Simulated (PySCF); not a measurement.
# C₂H₈ClGaS: core binding energies at several levels of theory, part 2 of 3

PySCF 2.14.0. Atoms count from 0. The steps go on from the part before.

### 6 X-ray photoelectron lines: PBE, X2C

The job: settings as JSON, then the geometry in Å.

```
{"job": {"kind": "xps", "xc": "PBE"}, "charge": 0, "multiplicity": 1}
C     -0.959664    -1.215951    -0.672993
S     -0.568989    -0.289168     0.825277
C     -0.906416     1.397481     0.278458
Ga     1.928821    -0.299777     0.697523
Cl     2.014939     0.466012    -1.387301
H     -2.027751    -1.104042    -0.903883
H     -0.327626    -0.860225    -1.499851
H     -0.736997    -2.270130    -0.462606
H     -1.971829     1.495066     0.030232
H     -0.662019     2.060038     1.119399
H     -0.267544     1.638055    -0.583759
H      2.209174    -1.838284     0.783672
H      2.277458     0.800572     1.755292
```

Method: delta-SCF UKS PBE, pcX-2 on the ionised atom, pcseg-1 elsewhere, spin-free X2C.

What it wrote:

```text
ground state, core basis on atom 0 (C), 162 functions
  cycle   1  E = -2880.65540260  |g| = 4.64e-01
  cycle   2  E = -2880.56834751  |g| = 7.13e-01
  cycle   3  E = -2880.71486987  |g| = 9.14e-02
  cycle   4  E = -2880.71785976  |g| = 2.21e-02
  cycle   5  E = -2880.71800312  |g| = 7.91e-03
  cycle   6  E = -2880.71801989  |g| = 1.75e-03
  cycle   7  E = -2880.71801919  |g| = 3.03e-04
  E(ground) = -2880.72105462 Eh
hole in C 1s of atom 0
  cycle   1  E = -2869.45755455  |g| = 1.52e+00
  cycle   2  E = -2866.00289411  |g| = 2.80e+00
  cycle   3  E = -2869.68774899  |g| = 6.60e-01
  cycle   4  E = -2869.74159342  |g| = 6.18e-01
  cycle   5  E = -2870.01485661  |g| = 1.11e-01
  cycle   6  E = -2870.01985579  |g| = 8.15e-02
  cycle   7  E = -2870.02425163  |g| = 1.20e-02
  cycle   8  E = -2870.02432939  |g| = 4.85e-03
  cycle   9  E = -2870.02434208  |g| = 1.43e-03
  cycle  10  E = -2870.02434255  |g| = 4.93e-04
  E(ion) = -2870.02734096 Eh   <S^2> = 0.7627   hole on atom = 1.000   binding energy = 290.991 eV
ground state, core basis on atom 1 (S), 173 functions
  cycle   1  E = -2880.85792904  |g| = 3.54e-01
  cycle   2  E = -2880.85788990  |g| = 5.25e-02
  cycle   3  E = -2880.85755042  |g| = 5.53e-02
  cycle   4  E = -2880.85819736  |g| = 1.18e-02
  cycle   5  E = -2880.85824037  |g| = 3.00e-03
  cycle   6  E = -2880.85824069  |g| = 4.13e-04
  E(ground) = -2880.86168359 Eh
hole in S 1s of atom 1
  cycle   1  E = -2788.71022066  |g| = 5.18e+00
  cycle   2  E = -2783.17108204  |g| = 3.53e+00
  cycle   3  E = -2761.09754934  |g| = 5.81e+00
  cycle   4  E = -2788.37750144  |g| = 1.52e+00
  cycle   5  E = -2789.84102828  |g| = 3.86e-01
  cycle   6  E = -2789.81853343  |g| = 4.66e-01
  cycle   7  E = -2789.92969876  |g| = 3.68e-02
  cycle   8  E = -2789.93065409  |g| = 1.51e-02
  cycle   9  E = -2789.93077693  |g| = 3.46e-03
  cycle  10  E = -2789.93078423  |g| = 1.38e-03
  cycle  11  E = -2789.93078335  |g| = 3.82e-04
  E(ion) = -2789.93429056 Eh   <S^2> = 0.7512   hole on atom = 1.000   binding energy = 2474.260 eV
hole in S 2p of atom 1
  cycle   1  E = -2874.17330264  |g| = 1.54e+00
  cycle   2  E = -2868.66947409  |g| = 2.82e+00
  cycle   3  E = -2873.87956104  |g| = 9.99e-01
  cycle   4  E = -2874.60156521  |g| = 1.41e-01
  cycle   5  E = -2874.59662712  |g| = 1.82e-01
  cycle   6  E = -2874.61430389  |g| = 2.44e-02
  cycle   7  E = -2874.61462670  |g| = 1.22e-02
  cycle   8  E = -2874.61473627  |g| = 1.89e-03
  cycle   9  E = -2874.61473970  |g| = 5.22e-04
  cycle  10  E = -2874.61473682  |g| = 1.95e-04
  E(ion) = -2874.61829751 Eh   <S^2> = 0.7514   hole on atom = 1.001   binding energy = 169.891 eV
  2p3/2 = 169.601 eV   2p1/2 = 170.839 eV
ground state, core basis on atom 4 (Cl), 173 functions
  cycle   1  E = -2880.90353851  |g| = 4.13e-01
  cycle   2  E = -2880.90363080  |g| = 4.99e-02
  cycle   3  E = -2880.90346528  |g| = 4.42e-02
  cycle   4  E = -2880.90383858  |g| = 1.20e-02
  cycle   5  E = -2880.90387742  |g| = 2.32e-03
  cycle   6  E = -2880.90387919  |g| = 3.56e-04
  E(ground) = -2880.90708565 Eh
hole in Cl 1s of atom 4
  cycle   1  E = -2775.90648472  |g| = 5.56e+00
  cycle   2  E = -2776.33381985  |g| = 2.33e+00
  cycle   3  E = -2776.89505666  |g| = 7.96e-01
  cycle   4  E = -2777.13144678  |g| = 2.74e-01
  cycle   5  E = -2777.16765783  |g| = 1.19e-01
  cycle   6  E = -2777.17670872  |g| = 1.83e-02
  cycle   7  E = -2777.17687184  |g| = 8.17e-03
  cycle   8  E = -2777.17690501  |g| = 1.55e-03
  cycle   9  E = -2777.17690456  |g| = 2.47e-04
  E(ion) = -2777.18045614 Eh   <S^2> = 0.7509   hole on atom = 1.000   binding energy = 2822.545 eV
hole in Cl 2p of atom 4
  cycle   1  E = -2872.92601107  |g| = 1.67e+00
  cycle   2  E = -2872.90173038  |g| = 1.34e+00
  cycle   3  E = -2873.37515246  |g| = 2.00e-01
  cycle   4  E = -2873.38880998  |g| = 1.45e-01
  cycle   5  E = -2873.40261125  |g| = 3.77e-02
  cycle   6  E = -2873.40349601  |g| = 6.10e-03
  cycle   7  E = -2873.40351573  |g| = 1.92e-03
  cycle   8  E = -2873.40351871  |g| = 5.80e-04
  cycle   9  E = -2873.40351688  |g| = 1.28e-04
  E(ion) = -2873.40714259 Eh   <S^2> = 0.7513   hole on atom = 1.001   binding energy = 204.084 eV
  2p3/2 = 203.437 eV   2p1/2 = 205.096 eV
```

Run time: 24 s. Hardware: 1 thread of Arm Neoverse V1, shared host; peak memory 0.62 GiB.

Binding energies by hole, beside the orbital energy of the ground state; the difference holds orbital relaxation and, for a density functional, its self-interaction error:

| hole | stands for | environment | ΔSCF (eV; 2p as the shell's mean) | −ε (eV) | ⟨S²⟩ |
| --- | --- | --- | --- | --- | --- |
| C1s on C0 | C0, C2 | methyl carbon bonded to S | 290.99 | 270.5 | 0.763 |
| S1s on S1 | S1 | sulfur bonded to 2 C, Ga | 2474.26 | 2404.5 | 0.751 |
| S2p on S1 | S1 | sulfur bonded to 2 C, Ga | 170.01 | 156.2 | 0.751 |
| Cl1s on Cl4 | Cl4 | chlorine bonded to Ga | 2822.55 | 2747.2 | 0.751 |
| Cl2p on Cl4 | Cl4 | chlorine bonded to Ga | 203.99 | 189.0 | 0.751 |

Each hole run stands for the others of its class of like atoms.

With the spin-orbit splitting: S1 2p3/2 169.60, 2p1/2 170.84 eV; Cl4 2p3/2 203.44, 2p1/2 205.10 eV. The table gives each 2p level as the mean over the whole 2p shell (two parts 2p3/2, one part 2p1/2), which differs a little from the single hole in the log.

### 7 Core-electron binding energies: HF, X2C

Same as in step 6 but for these lines:

```diff
@@ -1,2 +1,2 @@
-{"job": {"kind": "xps", "xc": "PBE"}, "charge": 0, "multiplicity": 1}
+{"job": {"kind": "xps", "xc": "HF"}, "charge": 0, "multiplicity": 1}
 C     -0.959664    -1.215951    -0.672993
```

Method: delta-SCF UKS HF, pcX-2 on the ionised atom, pcseg-1 elsewhere, spin-free X2C.

What it wrote:

```text
ground state, core basis on atom 0 (C), 162 functions
  cycle   1  E = -2877.73293855  |g| = 4.33e-01
  cycle   2  E = -2877.79861555  |g| = 1.81e-01
  cycle   3  E = -2877.80792026  |g| = 4.07e-02
  cycle   4  E = -2877.80879058  |g| = 6.99e-03
  cycle   5  E = -2877.80881656  |g| = 2.38e-03
  cycle   6  E = -2877.80882031  |g| = 6.87e-04
  cycle   7  E = -2877.80882068  |g| = 1.59e-04
  E(ground) = -2877.80882068 Eh
hole in C 1s of atom 0
  cycle   1  E = -2866.51751956  |g| = 1.49e+00
  cycle   2  E = -2866.84783953  |g| = 8.20e-01
  cycle   3  E = -2867.07481857  |g| = 1.16e-01
  cycle   4  E = -2867.08107054  |g| = 2.44e-02
  cycle   5  E = -2867.08179564  |g| = 1.56e-02
  cycle   6  E = -2867.08232515  |g| = 8.65e-03
  cycle   7  E = -2867.08254918  |g| = 3.42e-03
  cycle   8  E = -2867.08258453  |g| = 1.40e-03
  cycle   9  E = -2867.08259025  |g| = 7.11e-04
  cycle  10  E = -2867.08259191  |g| = 3.63e-04
  E(ion) = -2867.08259191 Eh   <S^2> = 0.7978   hole on atom = 1.000   binding energy = 291.876 eV
ground state, core basis on atom 1 (S), 173 functions
  cycle   1  E = -2877.94931641  |g| = 9.93e-02
  cycle   2  E = -2877.94956951  |g| = 9.94e-03
  cycle   3  E = -2877.94958685  |g| = 3.25e-03
  cycle   4  E = -2877.94958999  |g| = 1.08e-03
  cycle   5  E = -2877.94959069  |g| = 3.22e-04
  E(ground) = -2877.94959069 Eh
hole in S 1s of atom 1
  cycle   1  E = -2785.65061669  |g| = 5.05e+00
  cycle   2  E = -2786.67008372  |g| = 1.16e+00
  cycle   3  E = -2786.83094684  |g| = 1.53e-01
  cycle   4  E = -2786.83911881  |g| = 3.33e-02
  cycle   5  E = -2786.83962886  |g| = 6.22e-03
  cycle   6  E = -2786.83967531  |g| = 2.96e-03
  cycle   7  E = -2786.83968852  |g| = 1.50e-03
  cycle   8  E = -2786.83969433  |g| = 6.89e-04
  cycle   9  E = -2786.83969578  |g| = 2.53e-04
  E(ion) = -2786.83969578 Eh   <S^2> = 0.7544   hole on atom = 1.000   binding energy = 2479.227 eV
hole in S 2p of atom 1
  cycle   1  E = -2871.25738659  |g| = 1.50e+00
  cycle   2  E = -2871.61105481  |g| = 5.75e-01
  cycle   3  E = -2871.68758350  |g| = 4.33e-02
  cycle   4  E = -2871.68895503  |g| = 1.84e-02
  cycle   5  E = -2871.68924756  |g| = 7.79e-03
  cycle   6  E = -2871.68936149  |g| = 4.36e-03
  cycle   7  E = -2871.68940875  |g| = 2.08e-03
  cycle   8  E = -2871.68942228  |g| = 6.68e-04
  cycle   9  E = -2871.68942337  |g| = 2.20e-04
  E(ion) = -2871.68942337 Eh   <S^2> = 0.7656   hole on atom = 1.001   binding energy = 170.348 eV
  2p3/2 = 169.937 eV   2p1/2 = 171.121 eV
ground state, core basis on atom 4 (Cl), 173 functions
  cycle   1  E = -2877.99085734  |g| = 1.15e-01
  cycle   2  E = -2877.99106180  |g| = 9.90e-03
  cycle   3  E = -2877.99107484  |g| = 2.55e-03
  cycle   4  E = -2877.99107678  |g| = 7.80e-04
  cycle   5  E = -2877.99107719  |g| = 2.23e-04
  E(ground) = -2877.99107719 Eh
hole in Cl 1s of atom 4
  cycle   1  E = -2772.83445296  |g| = 5.42e+00
  cycle   2  E = -2773.94595398  |g| = 1.15e+00
  cycle   3  E = -2774.06142016  |g| = 1.01e-01
  cycle   4  E = -2774.06314758  |g| = 1.14e-02
  cycle   5  E = -2774.06320083  |g| = 2.82e-03
  cycle   6  E = -2774.06320828  |g| = 1.09e-03
  cycle   7  E = -2774.06320958  |g| = 3.61e-04
  E(ion) = -2774.06320958 Eh   <S^2> = 0.7526   hole on atom = 1.000   binding energy = 2828.021 eV
hole in Cl 2p of atom 4
  cycle   1  E = -2870.01556027  |g| = 1.63e+00
  cycle   2  E = -2870.42791274  |g| = 5.62e-01
  cycle   3  E = -2870.47516732  |g| = 2.74e-02
  cycle   4  E = -2870.47558157  |g| = 8.18e-03
  cycle   5  E = -2870.47564632  |g| = 3.32e-03
  cycle   6  E = -2870.47566006  |g| = 1.21e-03
  cycle   7  E = -2870.47566192  |g| = 3.57e-04
  E(ion) = -2870.47566192 Eh   <S^2> = 0.7574   hole on atom = 1.001   binding energy = 204.505 eV
  2p3/2 = 203.957 eV   2p1/2 = 205.563 eV
```

It took 37 s on 1 thread of Arm Neoverse V1, shared host; peak memory 0.69 GiB.

Binding energies by hole, beside the orbital energy of the ground state; the difference holds orbital relaxation and, for a density functional, its self-interaction error:

| hole | stands for | environment | ΔSCF (eV; 2p as the shell's mean) | −ε (eV) | ⟨S²⟩ |
| --- | --- | --- | --- | --- | --- |
| C1s on C0 | C0, C2 | methyl carbon bonded to S | 291.88 | 307.3 | 0.798 |
| S1s on S1 | S1 | sulfur bonded to 2 C, Ga | 2479.23 | 2511.6 | 0.754 |
| S2p on S1 | S1 | sulfur bonded to 2 C, Ga | 170.33 | 182.1 | 0.766 |
| Cl1s on Cl4 | Cl4 | chlorine bonded to Ga | 2828.02 | 2861.5 | 0.753 |
| Cl2p on Cl4 | Cl4 | chlorine bonded to Ga | 204.49 | 217.0 | 0.757 |

Each hole run stands for the others of its class of like atoms.

With the spin-orbit splitting: S1 2p3/2 169.94, 2p1/2 171.12 eV; Cl4 2p3/2 203.96, 2p1/2 205.56 eV. The table gives each 2p level as the mean over the whole 2p shell (two parts 2p3/2, one part 2p1/2), which differs a little from the single hole in the log.

### 8 Core holes by ΔSCF: SCAN, X2C

Same as in step 7 but for these lines:

```diff
@@ -1,2 +1,2 @@
-{"job": {"kind": "xps", "xc": "HF"}, "charge": 0, "multiplicity": 1}
+{"job": {"kind": "xps", "basis": "pcX-1"}, "charge": 0, "multiplicity": 1}
 C     -0.959664    -1.215951    -0.672993
```

Method: delta-SCF UKS SCAN, pcX-1 on the ionised atom, pcseg-1 elsewhere, spin-free X2C.

What it wrote:

```text
ground state, core basis on atom 0 (C), 141 functions
  cycle   1  E = -2881.36183836  |g| = 4.07e-01
  cycle   2  E = -2881.32849953  |g| = 5.25e-01
  cycle   3  E = -2881.40872768  |g| = 7.39e-02
  cycle   4  E = -2881.41058620  |g| = 1.89e-02
  cycle   5  E = -2881.41068575  |g| = 6.97e-03
  cycle   6  E = -2881.41070328  |g| = 1.66e-03
  cycle   7  E = -2881.41070397  |g| = 4.17e-04
  E(ground) = -2881.68936385 Eh
hole in C 1s of atom 0
  cycle   1  E = -2870.11347790  |g| = 1.50e+00
  cycle   2  E = -2867.76488927  |g| = 2.31e+00
  cycle   3  E = -2870.35329215  |g| = 6.79e-01
  cycle   4  E = -2870.62670471  |g| = 3.16e-01
  cycle   5  E = -2870.67623479  |g| = 1.16e-01
  cycle   6  E = -2870.68250833  |g| = 2.93e-02
  cycle   7  E = -2870.68301125  |g| = 6.99e-03
  cycle   8  E = -2870.68304100  |g| = 3.83e-03
  cycle   9  E = -2870.68305593  |g| = 1.58e-03
  cycle  10  E = -2870.68305790  |g| = 8.04e-04
  cycle  11  E = -2870.68305991  |g| = 3.41e-04
  E(ion) = -2870.96220753 Eh   <S^2> = 0.7732   hole on atom = 1.000   binding energy = 291.901 eV
ground state, core basis on atom 1 (S), 153 functions
  cycle   1  E = -2881.55626795  |g| = 2.63e-01
  cycle   2  E = -2881.55572863  |g| = 6.66e-02
  cycle   3  E = -2881.55489267  |g| = 8.77e-02
  cycle   4  E = -2881.55696387  |g| = 4.52e-03
  cycle   5  E = -2881.55696820  |g| = 2.60e-03
  cycle   6  E = -2881.55696836  |g| = 3.42e-04
  E(ground) = -2881.82008588 Eh
hole in S 1s of atom 1
  cycle   1  E = -2789.26376732  |g| = 5.08e+00
  cycle   2  E = -2786.83416187  |g| = 2.89e+00
  cycle   3  E = -2782.47750135  |g| = 2.82e+00
  cycle   4  E = -2790.37099617  |g| = 4.00e-01
  cycle   5  E = -2790.28878795  |g| = 5.41e-01
  cycle   6  E = -2790.48399466  |g| = 3.42e-02
  cycle   7  E = -2790.48463013  |g| = 2.34e-02
  cycle   8  E = -2790.48493604  |g| = 7.66e-03
  cycle   9  E = -2790.48496163  |g| = 1.52e-03
  cycle  10  E = -2790.48496279  |g| = 4.21e-04
  E(ion) = -2790.74106855 Eh   <S^2> = 0.7516   hole on atom = 1.000   binding energy = 2478.386 eV
hole in S 2p of atom 1
  cycle   1  E = -2874.82142716  |g| = 1.52e+00
  cycle   2  E = -2872.86749435  |g| = 1.93e+00
  cycle   3  E = -2874.85897984  |g| = 7.44e-01
  cycle   4  E = -2875.26181873  |g| = 9.56e-02
  cycle   5  E = -2875.26508904  |g| = 7.54e-02
  cycle   6  E = -2875.26836747  |g| = 1.77e-02
  cycle   7  E = -2875.26852969  |g| = 6.52e-03
  cycle   8  E = -2875.26855590  |g| = 1.95e-03
  cycle   9  E = -2875.26856120  |g| = 8.80e-04
  cycle  10  E = -2875.26856162  |g| = 4.60e-04
  E(ion) = -2875.53972849 Eh   <S^2> = 0.7534   hole on atom = 1.001   binding energy = 170.897 eV
  2p3/2 = 170.665 eV   2p1/2 = 171.909 eV
ground state, core basis on atom 4 (Cl), 153 functions
  cycle   1  E = -2881.59165339  |g| = 3.17e-01
  cycle   2  E = -2881.59110558  |g| = 6.96e-02
  cycle   3  E = -2881.59022565  |g| = 8.46e-02
  cycle   4  E = -2881.59240666  |g| = 8.05e-03
  cycle   5  E = -2881.59241444  |g| = 3.08e-03
  cycle   6  E = -2881.59241844  |g| = 2.34e-04
  E(ground) = -2881.85472735 Eh
hole in Cl 1s of atom 4
  cycle   1  E = -2776.43609659  |g| = 5.47e+00
  cycle   2  E = -2777.11692312  |g| = 2.05e+00
  cycle   3  E = -2777.55545641  |g| = 5.69e-01
  cycle   4  E = -2777.67022132  |g| = 1.82e-01
  cycle   5  E = -2777.68650784  |g| = 7.79e-02
  cycle   6  E = -2777.68985033  |g| = 2.27e-02
  cycle   7  E = -2777.69010382  |g| = 6.91e-03
  cycle   8  E = -2777.69012757  |g| = 2.28e-03
  cycle   9  E = -2777.69013248  |g| = 5.51e-04
  cycle  10  E = -2777.69013137  |g| = 8.08e-05
  E(ion) = -2777.96215561 Eh   <S^2> = 0.7521   hole on atom = 1.000   binding energy = 2827.061 eV
hole in Cl 2p of atom 4
  cycle   1  E = -2873.57223940  |g| = 1.71e+00
  cycle   2  E = -2873.71281981  |g| = 1.15e+00
  cycle   3  E = -2874.02974023  |g| = 1.49e-01
  cycle   4  E = -2874.03655637  |g| = 1.07e-01
  cycle   5  E = -2874.04387437  |g| = 2.47e-02
  cycle   6  E = -2874.04424038  |g| = 5.76e-03
  cycle   7  E = -2874.04425593  |g| = 2.15e-03
  cycle   8  E = -2874.04425776  |g| = 5.11e-04
  cycle   9  E = -2874.04425769  |g| = 1.55e-04
  E(ion) = -2874.31673137 Eh   <S^2> = 0.7516   hole on atom = 1.001   binding energy = 205.119 eV
  2p3/2 = 204.534 eV   2p1/2 = 206.176 eV
```

It took 32 s on 1 thread of Arm Neoverse V1, shared host; peak memory 0.56 GiB.

Binding energies by hole, beside the orbital energy of the ground state; the difference holds orbital relaxation and, for a density functional, its self-interaction error:

| hole | stands for | environment | ΔSCF (eV; 2p as the shell's mean) | −ε (eV) | ⟨S²⟩ |
| --- | --- | --- | --- | --- | --- |
| C1s on C0 | C0, C2 | methyl carbon bonded to S | 291.90 | 275.1 | 0.773 |
| S1s on S1 | S1 | sulfur bonded to 2 C, Ga | 2478.39 | 2416.4 | 0.752 |
| S2p on S1 | S1 | sulfur bonded to 2 C, Ga | 171.08 | 159.6 | 0.753 |
| Cl1s on Cl4 | Cl4 | chlorine bonded to Ga | 2827.06 | 2762.5 | 0.752 |
| Cl2p on Cl4 | Cl4 | chlorine bonded to Ga | 205.08 | 192.2 | 0.752 |

Each hole run stands for the others of its class of like atoms.

With the spin-orbit splitting: S1 2p3/2 170.67, 2p1/2 171.91 eV; Cl4 2p3/2 204.53, 2p1/2 206.18 eV. The table gives each 2p level as the mean over the whole 2p shell (two parts 2p3/2, one part 2p1/2), which differs a little from the single hole in the log.

### 9 X-ray photoelectron lines: SCAN, X2C

Same as in step 8 but for these lines:

```diff
@@ -1,2 +1,2 @@
-{"job": {"kind": "xps", "basis": "pcX-1"}, "charge": 0, "multiplicity": 1}
+{"job": {"kind": "xps", "basis": "def2-TZVP"}, "charge": 0, "multiplicity": 1}
 C     -0.959664    -1.215951    -0.672993
```

With the program's defaults for keys left out, this is: delta-SCF UKS SCAN, def2-TZVP on the ionised atom, pcseg-1 elsewhere, spin-free X2C.

What it wrote:

```text
ground state, core basis on atom 0 (C), 148 functions
  cycle   1  E = -2881.37934775  |g| = 4.13e-01
  cycle   2  E = -2881.34445305  |g| = 5.36e-01
  cycle   3  E = -2881.42769225  |g| = 7.58e-02
  cycle   4  E = -2881.42963249  |g| = 1.89e-02
  cycle   5  E = -2881.42972583  |g| = 7.07e-03
  cycle   6  E = -2881.42974059  |g| = 1.81e-03
  cycle   7  E = -2881.42974258  |g| = 4.75e-04
  E(ground) = -2881.70898650 Eh
hole in C 1s of atom 0
  cycle   1  E = -2870.13098983  |g| = 1.47e+00
  cycle   2  E = -2867.74629587  |g| = 2.20e+00
  cycle   3  E = -2870.32632371  |g| = 7.09e-01
  cycle   4  E = -2870.63327289  |g| = 3.16e-01
  cycle   5  E = -2870.68009896  |g| = 1.22e-01
  cycle   6  E = -2870.68737841  |g| = 3.08e-02
  cycle   7  E = -2870.68793998  |g| = 6.91e-03
  cycle   8  E = -2870.68797563  |g| = 4.14e-03
  cycle   9  E = -2870.68798962  |g| = 1.68e-03
  cycle  10  E = -2870.68799129  |g| = 9.12e-04
  cycle  11  E = -2870.68799231  |g| = 3.45e-04
  E(ion) = -2870.96729668 Eh   <S^2> = 0.7719   hole on atom = 1.000   binding energy = 292.296 eV
ground state, core basis on atom 1 (S), 150 functions
  cycle   1  E = -2881.45084447  |g| = 4.22e-02
  cycle   2  E = -2881.45049134  |g| = 5.21e-02
  cycle   3  E = -2881.45124353  |g| = 8.25e-03
  cycle   4  E = -2881.45125584  |g| = 2.10e-03
  cycle   5  E = -2881.45125748  |g| = 7.89e-04
  cycle   6  E = -2881.45125621  |g| = 2.13e-04
  E(ground) = -2881.71740689 Eh
hole in S 1s of atom 1
  cycle   1  E = -2789.14029579  |g| = 3.45e+00
  cycle   2  E = -2784.38340402  |g| = 3.03e+00
  cycle   3  E = -2779.39181279  |g| = 3.52e+00
  cycle   4  E = -2789.91087269  |g| = 6.50e-01
  cycle   5  E = -2790.12952779  |g| = 3.78e-01
  cycle   6  E = -2790.21511660  |g| = 1.32e-01
  cycle   7  E = -2790.22706787  |g| = 2.83e-02
  cycle   8  E = -2790.22752470  |g| = 1.14e-02
  cycle   9  E = -2790.22759123  |g| = 3.59e-03
  cycle  10  E = -2790.22759855  |g| = 8.17e-04
  cycle  11  E = -2790.22760013  |g| = 2.58e-04
  E(ion) = -2790.48822724 Eh   <S^2> = 0.7517   hole on atom = 1.000   binding energy = 2482.472 eV
hole in S 2p of atom 1
  cycle   1  E = -2874.71228692  |g| = 1.47e+00
  cycle   2  E = -2870.38537106  |g| = 2.66e+00
  cycle   3  E = -2874.71772588  |g| = 7.58e-01
  cycle   4  E = -2875.14193373  |g| = 1.36e-01
  cycle   5  E = -2875.14631254  |g| = 1.01e-01
  cycle   6  E = -2875.15241481  |g| = 1.71e-02
  cycle   7  E = -2875.15255902  |g| = 8.90e-03
  cycle   8  E = -2875.15261099  |g| = 2.43e-03
  cycle   9  E = -2875.15261478  |g| = 1.08e-03
  cycle  10  E = -2875.15261897  |g| = 6.82e-04
  cycle  11  E = -2875.15261772  |g| = 3.34e-04
  E(ion) = -2875.42676406 Eh   <S^2> = 0.7538   hole on atom = 1.001   binding energy = 171.177 eV
  2p3/2 = 170.940 eV   2p1/2 = 172.163 eV
ground state, core basis on atom 4 (Cl), 150 functions
  cycle   1  E = -2881.43818801  |g| = 4.91e-02
  cycle   2  E = -2881.43787330  |g| = 5.21e-02
  cycle   3  E = -2881.43861664  |g| = 1.35e-02
  cycle   4  E = -2881.43865700  |g| = 2.95e-03
  cycle   5  E = -2881.43865842  |g| = 4.50e-04
  E(ground) = -2881.70039026 Eh
hole in Cl 1s of atom 4
  cycle   1  E = -2776.27331269  |g| = 3.72e+00
  cycle   2  E = -2776.81439954  |g| = 1.61e+00
  cycle   3  E = -2777.27352911  |g| = 4.37e-01
  cycle   4  E = -2777.36657294  |g| = 1.47e-01
  cycle   5  E = -2777.37821948  |g| = 6.89e-02
  cycle   6  E = -2777.38115755  |g| = 8.11e-03
  cycle   7  E = -2777.38118732  |g| = 4.37e-03
  cycle   8  E = -2777.38119880  |g| = 1.11e-03
  cycle   9  E = -2777.38119887  |g| = 2.80e-04
  E(ion) = -2777.65553630 Eh   <S^2> = 0.7518   hole on atom = 1.000   binding energy = 2831.205 eV
hole in Cl 2p of atom 4
  cycle   1  E = -2873.40929097  |g| = 1.62e+00
  cycle   2  E = -2873.50329398  |g| = 1.07e+00
  cycle   3  E = -2873.84760407  |g| = 1.89e-01
  cycle   4  E = -2873.86428033  |g| = 1.13e-01
  cycle   5  E = -2873.87230291  |g| = 2.93e-02
  cycle   6  E = -2873.87282756  |g| = 4.93e-03
  cycle   7  E = -2873.87284325  |g| = 2.13e-03
  cycle   8  E = -2873.87284455  |g| = 7.63e-04
  cycle   9  E = -2873.87284269  |g| = 1.75e-04
  E(ion) = -2874.14517213 Eh   <S^2> = 0.7515   hole on atom = 1.001   binding energy = 205.588 eV
  2p3/2 = 205.017 eV   2p1/2 = 206.638 eV
```

Run time: 35 s. Hardware: 1 thread of Arm Neoverse V1, shared host; peak memory 0.51 GiB.

Binding energies by hole, beside the orbital energy of the ground state; the difference holds orbital relaxation and, for a density functional, its self-interaction error:

| hole | stands for | environment | ΔSCF (eV; 2p as the shell's mean) | −ε (eV) | ⟨S²⟩ |
| --- | --- | --- | --- | --- | --- |
| C1s on C0 | C0, C2 | methyl carbon bonded to S | 292.30 | 275.1 | 0.772 |
| S1s on S1 | S1 | sulfur bonded to 2 C, Ga | 2482.47 | 2417.6 | 0.752 |
| S2p on S1 | S1 | sulfur bonded to 2 C, Ga | 171.35 | 159.7 | 0.754 |
| Cl1s on Cl4 | Cl4 | chlorine bonded to Ga | 2831.20 | 2763.2 | 0.752 |
| Cl2p on Cl4 | Cl4 | chlorine bonded to Ga | 205.56 | 192.4 | 0.751 |

Each hole run stands for the others of its class of like atoms.

With the spin-orbit splitting: S1 2p3/2 170.94, 2p1/2 172.16 eV; Cl4 2p3/2 205.02, 2p1/2 206.64 eV. The table gives each 2p level as the mean over the whole 2p shell (two parts 2p3/2, one part 2p1/2), which differs a little from the single hole in the log.

(Continued in part 3 of 3.)
